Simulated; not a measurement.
# Ta2Re3: the cost of one run

Computed with an electronic-structure code (DFT PBE, scalar-relativistic, plane waves, PAW, unless a step's input says otherwise).

## (1) Starting point

Symmetry: Cmmm, No. 65, orthorhombic system. The conventional cell has a = 3.193 Å, b = 4.579 Å, c = 26.888 Å, α = 90.00°, β = 90.00°, γ = 90.00°. Around Re (site symmetry mm2) lie 2 Ta at 2.74 Å and 4 Re at 2.79 Å. Ta (site symmetry mm2) is surrounded by 4 Re at 2.74 Å and 4 Ta at 2.79 Å. Re (site symmetry mmm) has 4 Ta at 2.74 Å and 4 Re at 2.79 Å as nearest neighbours.

Structure file:

```cif
data_structure
_symmetry_space_group_name_H-M 'P 1'
_symmetry_Int_Tables_number 1
_cell_length_a 2.7909
_cell_length_b 2.7909
_cell_length_c 26.8882
_cell_angle_alpha 90.000
_cell_angle_beta 90.000
_cell_angle_gamma 110.224
_cell_volume 196.53
loop_
_atom_site_label
_atom_site_type_symbol
_atom_site_fract_x
_atom_site_fract_y
_atom_site_fract_z
_atom_site_occupancy
Re1 Re 0.00000 0.00000 0.33472 1
Ta1 Ta 0.50000 0.50000 0.41736 1
Re2 Re 0.00000 0.00000 0.50000 1
Ta2 Ta 0.50000 0.50000 0.58264 1
Re3 Re 0.00000 0.00000 0.66528 1
```

Slab cut from the bulk at the bulk's listed lattice constants, lower half held.

## (2) Relaxing the atoms

The input, input.yaml:

```yaml
crystal:
  lattice:
    - [2.79092197, 0.0, 0.0]
    - [-0.96480257, 2.61885499, 0.0]
    - [0.0, 0.0, 26.8881869824]
  atoms:
    - { symbol: Re, position: [0.0, 0.0, 0.3347194813] }
    - { symbol: Ta, position: [0.5, 0.5, 0.4173597407] }
    - { symbol: Re, position: [0.0, 0.0, 0.5] }
    - { symbol: Ta, position: [0.5, 0.5, 0.5826402593] }
    - { symbol: Re, position: [0.0, 0.0, 0.6652805187] }
basis:
  ecutwfc: 420.0
  fft_grid_basis: typed
kpoints:
  mp_grid: { grid: [10, 10, 1] }
hamiltonian:
  xc: pbe
  pseudopotentials: { kind: paw }
scf:
  occupations: { method: gaussian, width: 0.1 }
output:
  forces: true
  eigenvalues: true
efield:
  axis: 3
  dipole_correction: true
  ramp_width: 0.04
relax:
  adjacent_minimum: "off"
  f_tol: 0.04
  max_steps: 40
  constraints: [{ sites: [0, 1] }]
```

On the command line:

```
$ dft run input.yaml --threads 1 --pin off --max-ram 2211MiB --backend cpu --events-out ev --progress --plain --runs-dir out
```

Q: Estimate wall time and peak memory on 1 thread of Arm Neoverse V1, shared host.

About 2.5 min, with a peak of 0.49 GiB.
